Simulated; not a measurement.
# NaSb2: one candidate of a structure search, part 2 of 3

Aim: relax a trial structure of NaSb2 and see where it ends.

DFT PBE+D3(BJ), scalar-relativistic, plane waves, PAW. Earlier steps stand in the parts before.

## (3) Rough relaxation on the coarse mesh

File input.yaml:

```yaml
crystal:
  lattice:
    - [3.77516083, 0.0, 0.0]
    - [-1.88758042, 3.26938518, 0.0]
    - [0.0, 0.0, 5.73463953]
  atoms:
    - { symbol: Na, position: [0.0, 0.0, 0.5] }
    - { symbol: Sb, position: [0.33333333, 0.66666667, 0.77115548] }
    - { symbol: Sb, position: [0.66666667, 0.33333333, 0.22884452] }
basis:
  ecutwfc: 420
kpoints:
  mp_grid: { grid: [6, 6, 4] }
hamiltonian:
  xc: pbe
  dispersion: d3bj
scf:
  occupations: { method: gaussian, width: 0.1 }
  lower_state_search: "off"
output:
  forces: true
  stress: true
  eigenvalues: true
relax:
  adjacent_minimum: "off"
  f_tol: 0.04
  max_steps: 70
  cell: { stress_tol: 0.4 }
```

Launch:

```bash
> dft run input.yaml --threads 1 --pin off --max-ram 2048MiB --backend cpu --events-out ev --progress --plain --runs-dir out
```

The program printed:

```text
Warning: RAYON_NUM_THREADS=1 ignored (pool sized by the plan → 1); use --threads N
Engine: dft, aarch64-unknown-linux-gnu
Pseudopotentials: kind: paw
Pseudopotential: Na, paw, valence charge 9, recommended cutoff 420 eV (normal), Na.paw
Pseudopotential: Sb, paw, valence charge 15, recommended cutoff 420 eV (normal), Sb.paw
Functional definition: PBE
  parameter kappa = 0.804
  parameter beta = 0.06672455060314922
  exchange = pbe_x(kappa = kappa, mu = beta*pi^2/3)
  correlation = pbe_c(beta = beta)
Crystal: 3 atoms, lattice volume = 70.780 Å³
Basis set: ecut = 420 eV, 1399 PW (Γ), exchange–correlation on 54×54×80 points (8 copies of the dense FFT grid, shifted against one another)
Bands: 24, of which v1, the nominal top of the filled ones, is band 20 counted from 1 (19 counted from 0)
Symmetry: 12 space group operations
Space group: P-3m1 (ITA 164), of the structure as read, at distance tolerance 4.1e-5 Å
k-points: 24 of 144
Non-local potential: Na, projectors of the file, l = 0: 3, l = 1: 2, l = 2: 1
Non-local potential: Sb, projectors of the file, l = 0: 2, l = 1: 2, l = 2: 2, l = 3: 2
PAW form: soft (Blöchl's): semilocal exchange-correlation on the pseudo side does not see the compensation charge
PAW one-centre angular grid: Na, 110 points (default); XC on 64 Gauss nodes
PAW one-centre angular grid: Sb, 590 points (default); XC on 64 Gauss nodes
Initial density: superposition of atomic densities (neutral atoms: chi_scale 0, normalization atom), corrected by the library's trained network
Initial wavefunctions: pseudopotential atomic-orbital guess
Functional: x = pbe(κ = 0.804, μ = 0.2195149727645171), c = pbe(β = 0.06672455060314922)
SCF iter   1: F=—  HF=-14454.491336 eV  |F-HF|=—  |Δ(HF+E_count)|=         —  Δρ=2.21e-3  dr2=5.70e-3  ethr=1.77e-3  ⟨swp⟩=6.1  Hψ=2580  notcnv=0
preconditioner: auto → Kerker (q_TF=auto, 2.470 Å⁻¹)  [metal: Δε(μ)=0.048 eV  Ē_g=8.083 eV  σ=0.100 eV  W_gap=0.26  n_scr=22 (ndim 8)  ℏωp=14.6 eV  f_vac=0.000  D(μ)=1.98/eV (n_scr^D=22)]
SCF iter   2: F=—  HF=-14454.488370 eV  |F-HF|=—  |Δ(HF+E_count)|=   2.97e-3  Δρ=1.24e-3  dr2=2.36e-3  ethr=1.46e-5  ⟨swp⟩=2.0  Hψ=1154  notcnv=0
SCF iter   3: F=—  HF=-14454.488174 eV  |F-HF|=—  |Δ(HF+E_count)|=   1.96e-4  Δρ=4.98e-4  dr2=5.60e-4  ethr=6.06e-6  ⟨swp⟩=2.0  Hψ=709  notcnv=0
SCF iter   4: F=—  HF=-14454.488089 eV  |F-HF|=—  |Δ(HF+E_count)|=   8.45e-5  Δρ=2.22e-4  dr2=6.35e-5  ethr=1.44e-6  ⟨swp⟩=2.0  Hψ=635  notcnv=0
SCF iter   5: F=—  HF=-14454.488065 eV  |F-HF|=—  |Δ(HF+E_count)|=   2.47e-5  Δρ=6.43e-5  dr2=4.17e-6  ethr=1.63e-7  ⟨swp⟩=3.0  Hψ=1014  notcnv=0
SCF iter   6: F=—  HF=-14454.488066 eV  |F-HF|=—  |Δ(HF+E_count)|=   1.04e-6  Δρ=2.47e-5  dr2=3.78e-7  ethr=1.07e-8  ⟨swp⟩=3.0  Hψ=1001  notcnv=0
SCF iter   7: F=-14454.488066 eV  HF=-14454.488066 eV  |F-HF|=1.12e-9  |Δ(HF+E_count)|=   3.51e-8  Δρ=4.90e-6  dr2=1.67e-8  ethr=2.56e-10  ⟨swp⟩=7.4  Hψ=2854  notcnv=0
SCF 1 converged in 7 iterations: F = -14454.488066 eV  dr2 = 1.67e-8
relax step   1: F+E_penalty+E_count = -14454.48806575 eV  Δ(F+E_penalty+E_count) = +0.000e0 eV  max|allowed force component| = 3.091e0 eV/Å  Δτ_max = 0.0000 Å  P = +9.365 GPa  Ω = 70.780 Å³  (7 SCF iters, dr2 threshold 1.00e-7 eV, accepted)
Crystal: 3 atoms, lattice volume = 72.950 Å³
Basis set: ecut = 420 eV, 1423 PW (Γ), exchange–correlation on 54×54×80 points (8 copies of the dense FFT grid, shifted against one another)
Initial density: handed on by an earlier stage of this run
Initial wavefunctions: those handed on with the density
iter 1 solved again at ethr=7.46e-5 eV; its pass at ethr=3.10e-3 eV (dr2=2.91e-2 eV) is discarded
SCF iter   1: F=—  HF=-14455.678890 eV  |F-HF|=—  |Δ(HF+E_count)|=         —  Δρ=7.87e-3  dr2=2.94e-2  ethr=7.46e-5  ⟨swp⟩=1.3  Hψ=3581  notcnv=0
preconditioner: auto → Resta (q_TF=auto, 2.458 Å⁻¹)  ε∞=4.1  [insulator: Δε(μ)=0.100 eV  Ē_g=8.152 eV  σ=0.100 eV  W_gap=0.52  n_scr=22 (ndim 8)  ℏωp=14.4 eV  f_vac=0.000  D(μ)=1.82/eV (n_scr^D=8)  ε∞_Penn≈4.1]
SCF iter   2: F=—  HF=-14455.674749 eV  |F-HF|=—  |Δ(HF+E_count)|=   4.14e-3  Δρ=4.41e-3  dr2=1.05e-2  ethr=7.46e-5  ⟨swp⟩=1.0  Hψ=576  notcnv=0
SCF iter   3: F=—  HF=-14455.673123 eV  |F-HF|=—  |Δ(HF+E_count)|=   1.63e-3  Δρ=4.00e-4  dr2=1.19e-4  ethr=2.70e-5  ⟨swp⟩=2.0  Hψ=637  notcnv=0
SCF iter   4: F=—  HF=-14455.673166 eV  |F-HF|=—  |Δ(HF+E_count)|=   4.23e-5  Δρ=1.79e-4  dr2=1.06e-5  ethr=3.04e-7  ⟨swp⟩=2.0  Hψ=1040  notcnv=0
SCF iter   5: F=—  HF=-14455.673175 eV  |F-HF|=—  |Δ(HF+E_count)|=   9.03e-6  Δρ=3.60e-5  dr2=8.90e-7  ethr=2.72e-8  ⟨swp⟩=2.0  Hψ=1038  notcnv=0
SCF iter   6: F=-14455.673175 eV  HF=-14455.673175 eV  |F-HF|=1.35e-8  |Δ(HF+E_count)|=   4.48e-7  Δρ=7.89e-6  dr2=4.66e-8  ethr=7.69e-10  ⟨swp⟩=7.1  Hψ=2874  notcnv=0
SCF 2 converged in 6 iterations: F = -14455.673175 eV  dr2 = 4.66e-8
relax step   2: F+E_penalty+E_count = -14455.67317502 eV  Δ(F+E_penalty+E_count) = -1.185e0 eV  max|allowed force component| = 2.246e0 eV/Å  Δτ_max = 0.1949 Å  P = +5.005 GPa  Ω = 72.950 Å³  energy of the carried Pulay correction = -4.042e-4 eV  (6 SCF iters, dr2 threshold 3.00e-7 eV, accepted)
Crystal: 3 atoms, lattice volume = 74.126 Å³
Basis set: ecut = 420 eV, 1459 PW (Γ), exchange–correlation on 54×54×80 points (8 copies of the dense FFT grid, shifted against one another)
iter 1 solved again at ethr=1.23e-4 eV; its pass at ethr=3.10e-3 eV (dr2=4.81e-2 eV) is discarded
SCF iter   1: F=—  HF=-14456.372172 eV  |F-HF|=—  |Δ(HF+E_count)|=         —  Δρ=9.59e-3  dr2=4.76e-2  ethr=1.23e-4  ⟨swp⟩=1.1  Hψ=3312  notcnv=0
preconditioner: auto → Resta (q_TF=auto, 2.451 Å⁻¹)  ε∞=3.9  [insulator: Δε(μ)=0.225 eV  Ē_g=8.419 eV  σ=0.100 eV  W_gap=0.84  n_scr=22 (ndim 8)  ℏωp=14.3 eV  f_vac=0.000  D(μ)=1.06/eV (n_scr^D=2)  ε∞_Penn≈3.9]
SCF iter   2: F=—  HF=-14456.364749 eV  |F-HF|=—  |Δ(HF+E_count)|=   7.42e-3  Δρ=5.40e-3  dr2=1.70e-2  ethr=1.22e-4  ⟨swp⟩=1.0  Hψ=576  notcnv=0
SCF iter   3: F=—  HF=-14456.361367 eV  |F-HF|=—  |Δ(HF+E_count)|=   3.38e-3  Δρ=4.50e-4  dr2=1.78e-4  ethr=4.36e-5  ⟨swp⟩=2.0  Hψ=690  notcnv=0
SCF iter   4: F=—  HF=-14456.361452 eV  |F-HF|=—  |Δ(HF+E_count)|=   8.49e-5  Δρ=1.94e-4  dr2=1.83e-5  ethr=4.57e-7  ⟨swp⟩=2.0  Hψ=774  notcnv=0
SCF iter   5: F=—  HF=-14456.361470 eV  |F-HF|=—  |Δ(HF+E_count)|=   1.81e-5  Δρ=5.21e-5  dr2=1.68e-6  ethr=4.68e-8  ⟨swp⟩=2.0  Hψ=1037  notcnv=0
SCF iter   6: F=-14456.361471 eV  HF=-14456.361471 eV  |F-HF|=1.50e-8  |Δ(HF+E_count)|=   9.67e-7  Δρ=1.24e-5  dr2=1.17e-7  ethr=7.69e-10  ⟨swp⟩=7.1  Hψ=2829  notcnv=0
SCF 3 converged in 6 iterations: F = -14456.361471 eV  dr2 = 1.17e-7
relax step   3: F+E_penalty+E_count = -14456.36147085 eV  Δ(F+E_penalty+E_count) = -6.883e-1 eV  max|allowed force component| = 5.873e-1 eV/Å  Δτ_max = 0.1949 Å  P = +6.135 GPa  Ω = 74.126 Å³  energy of the carried Pulay correction = -6.182e-4 eV  (6 SCF iters, dr2 threshold 3.00e-7 eV, accepted)
Crystal: 3 atoms, lattice volume = 82.456 Å³
Basis set: ecut = 420 eV, 1641 PW (Γ), exchange–correlation on 54×54×80 points (8 copies of the dense FFT grid, shifted against one another)
iter 1 solved again at ethr=9.74e-5 eV; its pass at ethr=3.10e-3 eV (dr2=3.80e-2 eV) is discarded
SCF iter   1: F=—  HF=-14456.648995 eV  |F-HF|=—  |Δ(HF+E_count)|=         —  Δρ=5.68e-3  dr2=3.95e-2  ethr=9.74e-5  ⟨swp⟩=1.8  Hψ=3473  notcnv=0
preconditioner: auto → Kerker (q_TF=auto, 2.408 Å⁻¹)  [metal: Δε(μ)=0.014 eV  Ē_g=8.176 eV  σ=0.100 eV  W_gap=0.08  n_scr=22 (ndim 8)  ℏωp=13.6 eV  f_vac=0.000  D(μ)=2.86/eV (n_scr^D=22)]
SCF iter   2: F=—  HF=-14456.642477 eV  |F-HF|=—  |Δ(HF+E_count)|=   6.52e-3  Δρ=3.24e-3  dr2=1.97e-2  ethr=9.74e-5  ⟨swp⟩=1.0  Hψ=577  notcnv=0
SCF iter   3: F=—  HF=-14456.636842 eV  |F-HF|=—  |Δ(HF+E_count)|=   5.63e-3  Δρ=7.31e-4  dr2=2.32e-3  ethr=5.05e-5  ⟨swp⟩=2.0  Hψ=648  notcnv=0
SCF iter   4: F=—  HF=-14456.636121 eV  |F-HF|=—  |Δ(HF+E_count)|=   7.21e-4  Δρ=4.48e-4  dr2=3.22e-4  ethr=5.95e-6  ⟨swp⟩=2.1  Hψ=699  notcnv=0
SCF iter   5: F=—  HF=-14456.636064 eV  |F-HF|=—  |Δ(HF+E_count)|=   5.72e-5  Δρ=1.30e-4  dr2=3.49e-5  ethr=8.25e-7  ⟨swp⟩=2.0  Hψ=655  notcnv=0
SCF iter   6: F=—  HF=-14456.636120 eV  |F-HF|=—  |Δ(HF+E_count)|=   5.62e-5  Δρ=4.39e-5  dr2=2.40e-6  ethr=8.95e-8  ⟨swp⟩=2.0  Hψ=802  notcnv=0
SCF iter   7: F=-14456.636121 eV  HF=-14456.636120 eV  |F-HF|=5.87e-8  |Δ(HF+E_count)|=   2.18e-7  Δρ=1.43e-5  dr2=2.43e-7  ethr=7.69e-10  ⟨swp⟩=4.8  Hψ=3145  notcnv=0
SCF 4 converged in 7 iterations: F = -14456.636121 eV  dr2 = 2.43e-7
relax step   4: F+E_penalty+E_count = -14456.63612055 eV  Δ(F+E_penalty+E_count) = -2.746e-1 eV  max|allowed force component| = 3.699e-3 eV/Å  Δτ_max = 0.0976 Å  P = +2.534 GPa  Ω = 82.456 Å³  energy of the carried Pulay correction = -2.040e-3 eV  (7 SCF iters, dr2 threshold 3.00e-7 eV, accepted)
Crystal: 3 atoms, lattice volume = 88.439 Å³
Basis set: ecut = 420 eV, 1725 PW (Γ), exchange–correlation on 54×54×80 points (8 copies of the dense FFT grid, shifted against one another)
iter 1 solved again at ethr=2.88e-5 eV; its pass at ethr=3.10e-3 eV (dr2=1.12e-2 eV) is discarded
SCF iter   1: F=—  HF=-14456.686448 eV  |F-HF|=—  |Δ(HF+E_count)|=         —  Δρ=2.26e-3  dr2=1.15e-2  ethr=2.88e-5  ⟨swp⟩=2.0  Hψ=3346  notcnv=0
preconditioner: auto → Kerker (q_TF=auto, 2.380 Å⁻¹)  [metal: Δε(μ)=0.100 eV  Ē_g=7.938 eV  σ=0.100 eV  W_gap=0.46  n_scr=22 (ndim 8)  ℏωp=13.1 eV  f_vac=0.003  D(μ)=2.66/eV (n_scr^D=22)]
SCF iter   2: F=—  HF=-14456.684801 eV  |F-HF|=—  |Δ(HF+E_count)|=   1.65e-3  Δρ=1.34e-3  dr2=5.90e-3  ethr=2.88e-5  ⟨swp⟩=1.0  Hψ=576  notcnv=0
SCF iter   3: F=—  HF=-14456.683388 eV  |F-HF|=—  |Δ(HF+E_count)|=   1.41e-3  Δρ=3.82e-4  dr2=7.46e-4  ethr=1.51e-5  ⟨swp⟩=2.0  Hψ=648  notcnv=0
SCF iter   4: F=—  HF=-14456.683171 eV  |F-HF|=—  |Δ(HF+E_count)|=   2.17e-4  Δρ=2.19e-4  dr2=7.74e-5  ethr=1.91e-6  ⟨swp⟩=2.0  Hψ=661  notcnv=0
SCF iter   5: F=—  HF=-14456.683213 eV  |F-HF|=—  |Δ(HF+E_count)|=   4.18e-5  Δρ=5.20e-5  dr2=4.02e-6  ethr=1.98e-7  ⟨swp⟩=2.0  Hψ=662  notcnv=0
SCF iter   6: F=-14456.683213 eV  HF=-14456.683213 eV  |F-HF|=1.41e-7  |Δ(HF+E_count)|=   5.82e-7  Δρ=1.63e-5  dr2=2.83e-7  ethr=7.69e-10  ⟨swp⟩=5.5  Hψ=2933  notcnv=0
SCF 5 converged in 6 iterations: F = -14456.683213 eV  dr2 = 2.83e-7
relax step   5: F+E_penalty+E_count = -14456.68321349 eV  Δ(F+E_penalty+E_count) = -4.709e-2 eV  max|allowed force component| = 1.603e-1 eV/Å  Δτ_max = 0.0209 Å  P = -0.043 GPa  Ω = 88.439 Å³  energy of the carried Pulay correction = -2.971e-3 eV  (6 SCF iters, dr2 threshold 3.00e-7 eV, accepted)
Crystal: 3 atoms, lattice volume = 89.318 Å³
Basis set: ecut = 420 eV, 1749 PW (Γ), exchange–correlation on 54×54×80 points (8 copies of the dense FFT grid, shifted against one another)
iter 1 solved again at ethr=1.38e-6 eV; its pass at ethr=3.10e-3 eV (dr2=5.38e-4 eV) is discarded
SCF iter   1: F=—  HF=-14456.684866 eV  |F-HF|=—  |Δ(HF+E_count)|=         —  Δρ=1.07e-3  dr2=6.26e-4  ethr=1.38e-6  ⟨swp⟩=2.4  Hψ=3584  notcnv=0
preconditioner: auto → Kerker (q_TF=auto, 2.376 Å⁻¹)  [metal: Δε(μ)=0.048 eV  Ē_g=7.911 eV  σ=0.100 eV  W_gap=0.26  n_scr=22 (ndim 8)  ℏωp=13.0 eV  f_vac=0.004  D(μ)=2.32/eV (n_scr^D=22)]
SCF iter   2: F=—  HF=-14456.684726 eV  |F-HF|=—  |Δ(HF+E_count)|=   1.40e-4  Δρ=6.09e-4  dr2=2.60e-4  ethr=1.38e-6  ⟨swp⟩=1.0  Hψ=576  notcnv=0
SCF iter   3: F=—  HF=-14456.684692 eV  |F-HF|=—  |Δ(HF+E_count)|=   3.33e-5  Δρ=6.76e-5  dr2=5.77e-6  ethr=6.67e-7  ⟨swp⟩=2.0  Hψ=705  notcnv=0
SCF iter   4: F=—  HF=-14456.684691 eV  |F-HF|=—  |Δ(HF+E_count)|=   1.13e-6  Δρ=3.67e-5  dr2=1.10e-6  ethr=1.48e-8  ⟨swp⟩=2.4  Hψ=941  notcnv=0
SCF iter   5: F=-14456.684691 eV  HF=-14456.684691 eV  |F-HF|=3.66e-9  |Δ(HF+E_count)|=   1.83e-7  Δρ=7.46e-6  dr2=6.19e-8  ethr=7.69e-10  ⟨swp⟩=7.0  Hψ=2437  notcnv=0
SCF 6 converged in 5 iterations: F = -14456.684691 eV  dr2 = 6.19e-8
relax step   6: F+E_penalty+E_count = -14456.68469142 eV  Δ(F+E_penalty+E_count) = -1.478e-3 eV  max|allowed force component| = 1.118e-1 eV/Å  Δτ_max = 0.0232 Å  P = +0.178 GPa  Ω = 89.318 Å³  energy of the carried Pulay correction = -3.101e-3 eV  (5 SCF iters, dr2 threshold 3.00e-7 eV, accepted)
Crystal: 3 atoms, lattice volume = 89.213 Å³
iter 1 solved again at ethr=2.26e-7 eV; its pass at ethr=3.10e-3 eV (dr2=8.81e-5 eV) is discarded
SCF iter   1: F=—  HF=-14456.685893 eV  |F-HF|=—  |Δ(HF+E_count)|=         —  Δρ=3.56e-4  dr2=1.11e-4  ethr=2.26e-7  ⟨swp⟩=3.0  Hψ=3164  notcnv=0
preconditioner: auto → Kerker (q_TF=auto, 2.377 Å⁻¹)  [metal: Δε(μ)=0.035 eV  Ē_g=7.895 eV  σ=0.100 eV  W_gap=0.20  n_scr=22 (ndim 8)  ℏωp=13.0 eV  f_vac=0.004  D(μ)=2.44/eV (n_scr^D=22)]
SCF iter   2: F=—  HF=-14456.685938 eV  |F-HF|=—  |Δ(HF+E_count)|=   4.46e-5  Δρ=2.12e-4  dr2=5.24e-5  ethr=2.26e-7  ⟨swp⟩=1.0  Hψ=576  notcnv=0
SCF iter   3: F=—  HF=-14456.685922 eV  |F-HF|=—  |Δ(HF+E_count)|=   1.55e-5  Δρ=3.35e-5  dr2=2.25e-6  ethr=1.34e-7  ⟨swp⟩=2.0  Hψ=688  notcnv=0
SCF iter   4: F=—  HF=-14456.685922 eV  |F-HF|=—  |Δ(HF+E_count)|=   3.14e-7  Δρ=1.45e-5  dr2=6.20e-7  ethr=5.76e-9  ⟨swp⟩=2.3  Hψ=776  notcnv=0
SCF iter   5: F=-14456.685922 eV  HF=-14456.685922 eV  |F-HF|=2.92e-8  |Δ(HF+E_count)|=   1.27e-7  Δρ=5.45e-6  dr2=6.41e-8  ethr=7.69e-10  ⟨swp⟩=6.5  Hψ=2352  notcnv=0
SCF 7 converged in 5 iterations: F = -14456.685922 eV  dr2 = 6.41e-8
relax step   7: F+E_penalty+E_count = -14456.68592180 eV  Δ(F+E_penalty+E_count) = -1.230e-3 eV  max|allowed force component| = 1.590e-3 eV/Å  Δτ_max = 0.0072 Å  P = +0.009 GPa  Ω = 89.213 Å³  energy of the carried Pulay correction = -3.086e-3 eV  (5 SCF iters, dr2 threshold 3.00e-7 eV, accepted)
Basis set: ecut = 420 eV, 1749 PW (Γ), exchange–correlation on 60×60×90 points (8 copies of the dense FFT grid, shifted against one another)
Initial wavefunctions: pseudopotential atomic-orbital guess (no wavefunctions were taken with the density)
iter 1 solved again at ethr=3.57e-7 eV; its pass at ethr=3.10e-3 eV (dr2=1.39e-4 eV) is discarded
SCF iter   1: F=—  HF=-14456.689251 eV  |F-HF|=—  |Δ(HF+E_count)|=         —  Δρ=4.47e-4  dr2=9.15e-6  ethr=3.57e-7  ⟨swp⟩=3.0  Hψ=4081  notcnv=0
preconditioner: auto → Kerker (q_TF=auto, 2.377 Å⁻¹)  [metal: Δε(μ)=0.034 eV  Ē_g=7.894 eV  σ=0.100 eV  W_gap=0.19  n_scr=22 (ndim 8)  ℏωp=13.0 eV  f_vac=0.003  D(μ)=2.44/eV (n_scr^D=22)]
SCF iter   2: F=—  HF=-14456.691038 eV  |F-HF|=—  |Δ(HF+E_count)|=   1.79e-3  Δρ=2.22e-4  dr2=1.79e-6  ethr=2.35e-8  ⟨swp⟩=2.0  Hψ=1050  notcnv=0
SCF iter   3: F=—  HF=-14456.691601 eV  |F-HF|=—  |Δ(HF+E_count)|=   5.64e-4  Δρ=5.07e-5  dr2=2.26e-7  ethr=4.59e-9  ⟨swp⟩=2.0  Hψ=1050  notcnv=0
SCF iter   4: F=—  HF=-14456.691629 eV  |F-HF|=—  |Δ(HF+E_count)|=   2.82e-5  Δρ=4.54e-6  dr2=6.83e-8  ethr=5.79e-10  ⟨swp⟩=2.0  Hψ=1050  notcnv=0
SCF iter   5: F=—  HF=-14456.691629 eV  |F-HF|=—  |Δ(HF+E_count)|=   2.50e-8  Δρ=1.39e-6  dr2=6.38e-9  ethr=1.75e-10  ⟨swp⟩=2.0  Hψ=653  notcnv=0
SCF iter   6: F=-14456.691629 eV  HF=-14456.691629 eV  |F-HF|=1.31e-10  |Δ(HF+E_count)|=  2.49e-10  Δρ=4.58e-7  dr2=4.11e-10  ethr=4.92e-12  ⟨swp⟩=6.2  Hψ=2217  notcnv=0
SCF 8 converged in 6 iterations: F = -14456.691629 eV  dr2 = 4.11e-10
relax step   8: F+E_penalty+E_count = -14456.69162946 eV  Δ(F+E_penalty+E_count) = -5.708e-3 eV  max|allowed force component| = 1.050e-3 eV/Å  Δτ_max = 0.0000 Å  P = +0.144 GPa  Ω = 89.213 Å³  stress off target by 3.10e-1 GPa  SCF on the basis re-selected at this cell (its energy is not comparable with the rows above)  (6 SCF iters)
basis re-selected at this cell: Δ(F+E_penalty+E_count) = -5.708e-3 eV, ΔP = +0.136 GPa vs the last step (what re-selecting the basis moved, of the pressure what is left beyond the Pulay correction that the steps carried, after the strain that the cell walked since its last selection, with what the two solves' SCF thresholds leave and, on support functions, any second-order correction that the steps lacked; it is no measure of the basis error at this ecutwfc). The dense FFT grid was sized anew with the basis: this SCF ran on 30×30×45 points, the steps before it on 27×27×40, so part of this shift can come from that change (see relax.cell in the input reference). This SCF's stress stands 3.10e-1 GPa from its target on what of the cell is left free (relax.cell.stress_tol is 4.00e-1 GPa) and its largest allowed force component is 1.05e-3 eV/Å (relax.f_tol is 4.00e-2 eV/Å): within both
SCF converged after 6 iterations
Free energy (F): -14456.691629 eV
Harris-Foulkes:  -14456.691629 eV  (|F-HF|=1.31e-10)
Internal energy: -14456.679411 eV  (E = F + TS)
E sigma→0 (E₀):  -14456.685520 eV
Entropy (-TS):   -0.012218 eV (-4.073 meV/atom)
Fermi energy:    7.785239 eV
--- Per-component energies (eV) ---
  E_band       = -594.263578
  E_kinetic    = 535.435619
  E_local      = -4813.302485  (includes V_loc(G=0)·N_el)
  E_nonlocal   = 840.201413
  E_hartree    = 2058.011867
  E_xc         = -315.870779
  E_vxc        = -242.637415  (∫ρ·V_xc dr)
  E_paw        = -9414.568209  (= ΣΔE_a)
  E_vpaw       = -1029.984085  (= ΣTr[D̂ρ^β])
  E_aug_tail   = -0.000035  (compensation charges beyond the density's cutoff)
  E_ewald      = -3345.508763
  E_disp       = -1.078040  (pairwise vdW)
  E_smearing   = -0.012218  (= −TS)
  E_closure    = -0.000000  (closes the sum)
  Σ components = -14456.691629   (vs F -14456.691629, Δ=0.00e0)
--- Forces (eV/Å), atoms counted from 1 ---
  atom   1  Na    -0.00000000    -0.00000000     0.00000000
  atom   2  Sb     0.00000000     0.00000000    -0.00104974
  atom   3  Sb    -0.00000000    -0.00000000     0.00104974
  max |Σ_I F_I| component: 3.47e-18 eV/Å
--- Stress (GPa, compression-positive) ---
        0.061489       0.000000       0.000000
        0.000000       0.061489      -0.000000
        0.000000      -0.000000       0.310154
  P = ⅓ Tr σ = 0.1444 GPa (1.444 kbar)
--- Band table (eV; the first three rows and the last of 24) ---
  k-point 0: bands = ["-45.0291", "-21.6711", "-21.6711", "-21.5947", "-21.5947", "-21.5809", "-21.5023", "-21.5023", "-21.4854", "-21.4353", "-21.4353", "-16.9501", "-16.9501", "-16.9498", "-4.5010", "0.0679", "4.1715", "7.0324", "7.0324", "8.9685", "9.5651", "9.5651", "12.3011", "13.5402"]
  k-point 1: bands = ["-45.0291", "-21.6711", "-21.6711", "-21.5948", "-21.5948", "-21.5810", "-21.5023", "-21.5023", "-21.4853", "-21.4352", "-21.4352", "-16.9501", "-16.9501", "-16.9499", "-4.4670", "-0.1839", "4.8981", "7.0607", "7.0607", "8.5163", "9.5280", "9.5280", "11.3821", "13.4089"]
  k-point 2: bands = ["-45.0291", "-21.6712", "-21.6712", "-21.5948", "-21.5948", "-21.5811", "-21.5022", "-21.5022", "-21.4851", "-21.4352", "-21.4352", "-16.9501", "-16.9501", "-16.9499", "-4.4315", "-0.4027", "6.0041", "7.0900", "7.0900", "7.5279", "9.4889", "9.4889", "10.9402", "13.3086"]
  k-point 23: bands = ["-45.0287", "-21.6630", "-21.5737", "-21.5701", "-21.5701", "-21.5508", "-21.5508", "-21.5189", "-21.5088", "-21.5088", "-21.4422", "-16.9590", "-16.9590", "-16.9466", "-1.5982", "-1.5982", "3.2663", "4.2632", "4.2632", "6.8826", "10.1963", "10.1963", "12.4789", "12.4789"]
--- Relaxed structure (7 steps of the walk, 7 accepted, 1 SCFs on fresh bases) ---
  F+E_penalty+E_count = -14456.69162946 eV   max|allowed force component| = 1.050e-3 eV/Å   (the final SCF, on the basis selected at the relaxed cell)
  cell:  # Å, volume = 89.2129 Å³
    - [4.055822646166171, 3.101364925714206e-9, 4.3063184019728865e-33]
    - [-2.0279113257689465, 3.512445443273446, 4.8531452140696884e-34]
    - [6.54149183135268e-33, 4.6279942208209434e-33, 6.262378902443577]
  atoms:
    - { symbol: Na, position: [3.8425962119891223e-34, 3.10085250496089e-34, 0.49999999999999994] }
    - { symbol: Sb, position: [0.3333333333333332, 0.6666666666666665, 0.8625925203481911] }
    - { symbol: Sb, position: [0.6666666666666665, 0.3333333333333332, 0.13740747965180872] }
```

Wall time 21 s (1 thread of Arm Neoverse V2, shared host); peak memory 0.37 GiB.

The steps of the relaxation:

```
step  E - E(step 1) (eV/cell)  largest force component (eV/Å)  pressure (GPa)  volume (Å³)
   1                   0.0000                          3.0905            9.37        70.78
   2                  -1.1851                          2.2459            5.01        72.95
   3                  -1.8734                          0.5873            6.13        74.13
   4                  -2.1481                          0.0037            2.53        82.46
   5                  -2.1951                          0.1603           -0.04        88.44
   6                  -2.1966                          0.1118            0.18        89.32
   7                  -2.1979                          0.0016            0.01        89.21
   8                  -2.2036                          0.0010            0.14        89.21
```

Step 1 is the start. Step 8 repeats the geometry before it on a plane-wave basis chosen anew for that cell, so its energy need not be comparable with the rows above.

|  | before | after | change |
| --- | --- | --- | --- |
| a (Å) | 3.775 | 4.056 | +7.4 % |
| b (Å) | 3.775 | 4.056 | +7.4 % |
| c (Å) | 5.735 | 6.262 | +9.2 % |
| volume (Å³/atom) | 23.59 | 29.74 | +26.0 % |
| shortest distance (Å) | 2.677 | 2.906 | +8.5 % |
| space group (0.01 Å) | P-3m1 | P-3m1 | same |

The run keeps the 12 symmetry operations of the start, so it could not have lowered the symmetry.

(Continued in part 3 of 3.)
